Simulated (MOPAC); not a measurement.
# PM3 run of C2H9OPSi (SMILES C[Si](C)(O)P), part 2 of 2

MOPAC 23.2.5.

### Step 3. The doublet cation: a single-point energy at PM3

Input file mol.mop:

```
PM3 DOUBLET 1SCF DISP CHARGE=1 AUX(PRECISION=6) THREADS=1


C     -1.034981 +1     1.299400 +1    -0.014779 +1
Si    -0.106847 +1    -0.345411 +1     0.031799 +1
C      1.384346 +1    -0.212973 +1     1.189619 +1
O     -1.216112 +1    -1.478047 +1     0.656552 +1
P      0.637958 +1    -0.869031 +1    -2.100536 +1
H     -1.261928 +1     1.629606 +1     1.004359 +1
H     -1.984768 +1     1.210392 +1    -0.550357 +1
H     -0.449503 +1     2.087511 +1    -0.496790 +1
H      1.067676 +1     0.168166 +1     2.166275 +1
H      2.145860 +1     0.470000 +1     0.801874 +1
H      1.861545 +1    -1.183649 +1     1.353104 +1
H     -0.887746 +1    -2.097574 +1     1.288726 +1
H     -0.520453 +1    -0.888720 +1    -2.775161 +1
H      0.821099 +1    -2.193396 +1    -1.987823 +1
```

Launch:

```sh
mopac mol.mop
```

mol.out:

```text
MOPAC v23.2.5
PM3 CALCULATION RESULTS

 *  PM3        - The PM3 Hamiltonian to be used
 *  DOUBLET    - SPIN STATE DEFINED AS A DOUBLET
 *
 *
 *
 *                 CHARGE ON SYSTEM = +1
 *
 *
 *
 *  1SCF       - DO 1 SCF AND THEN STOP
 *  THREADS=1  - MULTI-THREADING NOT USED
 *  AUX        - OUTPUT AUXILIARY INFORMATION
 *  DISP       - PRINT DISPERSION AND HYDROGEN BOND ENERGIES
PM3 DOUBLET 1SCF DISP CHARGE=1 AUX(PRECISION=6) THREADS=1

   ATOM   CHEMICAL          X               Y               Z
  NUMBER   SYMBOL      (ANGSTROMS)     (ANGSTROMS)     (ANGSTROMS)

     1       C         -1.03498100  *   1.29940000  *  -0.01477900  *
     2      Si         -0.10684700  *  -0.34541100  *   0.03179900  *
     3       C          1.38434600  *  -0.21297300  *   1.18961900  *
     4       O         -1.21611200  *  -1.47804700  *   0.65655200  *
     5       P          0.63795800  *  -0.86903100  *  -2.10053600  *
     6       H         -1.26192800  *   1.62960600  *   1.00435900  *
     7       H         -1.98476800  *   1.21039200  *  -0.55035700  *
     8       H         -0.44950300  *   2.08751100  *  -0.49679000  *
     9       H          1.06767600  *   0.16816600  *   2.16627500  *
    10       H          2.14586000  *   0.47000000  *   0.80187400  *
    11       H          1.86154500  *  -1.18364900  *   1.35310400  *
    12       H         -0.88774600  *  -2.09757400  *   1.28872600  *
    13       H         -0.52045300  *  -0.88872000  *  -2.77516100  *
    14       H          0.82109900  *  -2.19339600  *  -1.98782300  *

          CARTESIAN COORDINATES

    NO.       ATOM           X           Y           Z

     1         C         -1.0350      1.2994     -0.0148
     2        Si         -0.1068     -0.3454      0.0318
     3         C          1.3843     -0.2130      1.1896
     4         O         -1.2161     -1.4780      0.6566
     5         P          0.6380     -0.8690     -2.1005
     6         H         -1.2619      1.6296      1.0044
     7         H         -1.9848      1.2104     -0.5504
     8         H         -0.4495      2.0875     -0.4968
     9         H          1.0677      0.1682      2.1663
    10         H          2.1459      0.4700      0.8019
    11         H          1.8615     -1.1836      1.3531
    12         H         -0.8877     -2.0976      1.2887
    13         H         -0.5205     -0.8887     -2.7752
    14         H          0.8211     -2.1934     -1.9878

           Empirical Formula: C2 H9 O Si P  =    14 atoms

      MOLECULAR POINT GROUP   :   C1

 DOUBLET STATE CALCULATION

          UHF CALCULATION, NO. OF ALPHA ELECTRONS =   16
                           NO. OF BETA  ELECTRONS =   15

 -------------------------------------------------------------------------------
 PM3 DOUBLET 1SCF DISP CHARGE=1 AUX(PRECISION=6) THREADS=1

     1SCF WAS SPECIFIED, SO BFGS WAS NOT USED
     SCF FIELD WAS ACHIEVED

                              PM3 CALCULATION

          FINAL HEAT OF FORMATION =         83.72236 KCAL/MOL =     350.29436 KJ/MOL

          TOTAL ENERGY            =     -19769.66810 KCAL/MOL = ELECTRONIC ENERGY + CORE-CORE REPULSION
          ENERGY OF ATOMS         =      19853.39046 KCAL/MOL
                              SUM =         83.72236 KCAL/MOL
          DISPERSION ENERGY       =          0.00000 KCAL/MOL
                              SUM =         83.72236 KCAL/MOL = FINAL HEAT OF FORMATION

          TOTAL ENERGY            =       -857.29395 EV
          ELECTRONIC ENERGY       =      -3024.63584 EV
          CORE-CORE REPULSION     =       2167.34189 EV
          COSMO AREA              =        143.79 SQUARE ANGSTROMS
          COSMO VOLUME            =        138.72 CUBIC ANGSTROMS

          IONIZATION POTENTIAL    =         13.747173 EV
          ALPHA SOMO LUMO (EV)    =        -13.747 -5.753
          BETA  SOMO LUMO (EV)    =        -14.502 -7.830
          NO. OF ALPHA ELECTRONS  =         16
          NO. OF BETA  ELECTRONS  =         15
          MOLECULAR WEIGHT        =        108.1518         POINT GROUP:  C1

          MOLECULAR DIMENSIONS (Angstroms)

            Atom       Atom       Distance
            H    13    H     9     5.29688
            H    12    H     8     4.51731
            H    14    H     7     3.72926

          SCF CALCULATIONS        =          1

          WALL-CLOCK TIME         =      0.016 SECONDS
          COMPUTATION TIME        =      0.013 SECONDS

   ATOM   CHEMICAL          X               Y               Z
  NUMBER   SYMBOL      (ANGSTROMS)     (ANGSTROMS)     (ANGSTROMS)

     1       C         -1.03498100  *   1.29940000  *  -0.01477900  *
     2      Si         -0.10684700  *  -0.34541100  *   0.03179900  *
     3       C          1.38434600  *  -0.21297300  *   1.18961900  *
     4       O         -1.21611200  *  -1.47804700  *   0.65655200  *
     5       P          0.63795800  *  -0.86903100  *  -2.10053600  *
     6       H         -1.26192800  *   1.62960600  *   1.00435900  *
     7       H         -1.98476800  *   1.21039200  *  -0.55035700  *
     8       H         -0.44950300  *   2.08751100  *  -0.49679000  *
     9       H          1.06767600  *   0.16816600  *   2.16627500  *
    10       H          2.14586000  *   0.47000000  *   0.80187400  *
    11       H          1.86154500  *  -1.18364900  *   1.35310400  *
    12       H         -0.88774600  *  -2.09757400  *   1.28872600  *
    13       H         -0.52045300  *  -0.88872000  *  -2.77516100  *
    14       H          0.82109900  *  -2.19339600  *  -1.98782300  *

                             CARTESIAN COORDINATES

   1    C       -1.034981000     1.299400000    -0.014779000
   2   Si       -0.106847000    -0.345411000     0.031799000
   3    C        1.384346000    -0.212973000     1.189619000
   4    O       -1.216112000    -1.478047000     0.656552000
   5    P        0.637958000    -0.869031000    -2.100536000
   6    H       -1.261928000     1.629606000     1.004359000
   7    H       -1.984768000     1.210392000    -0.550357000
   8    H       -0.449503000     2.087511000    -0.496790000
   9    H        1.067676000     0.168166000     2.166275000
  10    H        2.145860000     0.470000000     0.801874000
  11    H        1.861545000    -1.183649000     1.353104000
  12    H       -0.887746000    -2.097574000     1.288726000
  13    H       -0.520453000    -0.888720000    -2.775161000
  14    H        0.821099000    -2.193396000    -1.987823000

           Empirical Formula: C2 H9 O Si P  =    14 atoms

      MOLECULAR POINT GROUP   :   C1

          ALPHA EIGENVALUES
 -40.11183 -33.56315 -32.11332 -30.63439 -21.18594 -18.69705 -18.57930 -18.13535
 -17.98254 -17.22220 -17.08461 -16.73959 -16.20671 -15.07049 -14.77977 -13.74717
  -5.75312  -3.70880  -3.64290  -3.05761  -2.83742  -2.73607   0.56508   0.62650
   0.68630   0.73977   0.79448   0.90036   1.22118

           BETA EIGENVALUES
 -40.07966 -33.52893 -32.08891 -29.75289 -21.10637 -18.63396 -18.40521 -18.09129
 -17.90436 -17.20894 -17.02577 -16.33441 -16.06424 -14.76006 -14.50200  -7.83001
  -5.33593  -3.47651  -3.36881  -2.94786  -2.71648  -2.64469   0.56554   0.62592
   0.69594   0.75200   0.80694   0.92204   1.24277

              NET ATOMIC CHARGES AND DIPOLE CONTRIBUTIONS

  ATOM NO.   TYPE          CHARGE      No. of ELECS.   s-Pop       p-Pop
    1          C          -0.310770        4.3108     1.16561     3.14516
    2         Si           0.820014        3.1800     1.02123     2.15875
    3          C          -0.353609        4.3536     1.17267     3.18094
    4          O          -0.456346        6.4563     1.76193     4.69441
    5          P           0.878398        4.1216     1.58056     2.54104
    6          H           0.100092        0.8999     0.89991
    7          H           0.077623        0.9224     0.92238
    8          H           0.070413        0.9296     0.92959
    9          H           0.097599        0.9024     0.90240
   10          H           0.077529        0.9225     0.92247
   11          H           0.069385        0.9306     0.93062
   12          H           0.235043        0.7650     0.76496
   13          H          -0.147742        1.1477     1.14774
   14          H          -0.157631        1.1576     1.15763
 DIPOLE           X         Y         Z       TOTAL
 POINT-CHG.     3.195     0.491    -3.650     4.876
 HYBRID        -0.612    -1.606     0.119     1.722
 SUM            2.583    -1.115    -3.531     4.515

          ATOMIC ORBITAL ELECTRON POPULATIONS

     Atom    s        px        py        pz
    1  C   1.16561   1.04829   1.03454   1.06232
    2 Si   1.02123   0.72727   0.73511   0.69637
    3  C   1.17267   1.06757   1.04976   1.06361
    4  O   1.76193   1.57592   1.54561   1.57289
    5  P   1.58056   0.78467   0.87055   0.88582
    6  H   0.89991
    7  H   0.92238
    8  H   0.92959
    9  H   0.90240
   10  H   0.92247
   11  H   0.93062
   12  H   0.76496
   13  H   1.14774
   14  H   1.15763

                    (SZ)    =    0.500000
                    (S**2)  =    0.754710

          ATOMIC ORBITAL SPIN POPULATIONS

    Atom   Total    s     px     py     pz
         Atomic
    1  C  0.0245  0.002  0.004  0.015  0.002
    2 Si  0.0665 -0.000  0.005  0.002  0.060
    3  C -0.0044 -0.001 -0.003  0.000 -0.001
    4  O  0.0877 -0.001  0.039  0.002  0.048
    5  P  0.8181  0.091  0.355  0.086  0.287
    6  H  0.0071  0.007
    7  H -0.0019 -0.002
    8  H -0.0018 -0.002
    9  H  0.0053  0.005
   10  H  0.0001  0.000
   11  H  0.0007  0.001
   12  H -0.0017 -0.002
   13  H  0.0020  0.002
   14  H -0.0023 -0.002

 *                    *
 * JOB ENDED NORMALLY *
 *                    *

 TOTAL JOB TIME:             0.02 SECONDS

 == MOPAC DONE ==
```

It took 0.04 s on 1 thread of Intel Xeon Platinum 8259CL at 2.50GHz (Skylake/Cascade Lake), shared host.

### Step 4. What came out

The summary covers parts 1 to 2.

At PM3:

| quantity | value |
| --- | --- |
| run 2, PM3: heat of formation | -101.0 kcal/mol |
| run 2, PM3: lowest harmonic wavenumber | 57 cm⁻¹ |
| run 2, PM3: highest harmonic wavenumber | 3931 cm⁻¹ |
| run 2, PM3: zero-point energy | 265.9 kJ/mol |
| doublet cation: total energy | -31.50497 Eh |
| doublet cation: HOMO energy (over α and β) | -13.75 eV |
| doublet cation: LUMO energy (over α and β) | -7.83 eV |
| doublet cation: heat of formation | 83.7 kcal/mol |
| doublet cation: ⟨S²⟩ | 0.755 |
| vertical ionisation energy (to the doublet cation) | 8.011 eV |

Removing an electron at fixed nuclei costs 8.01 eV (773 kJ/mol). All 36 modes (run 2, PM3) are real, so the shape is a minimum at this level.
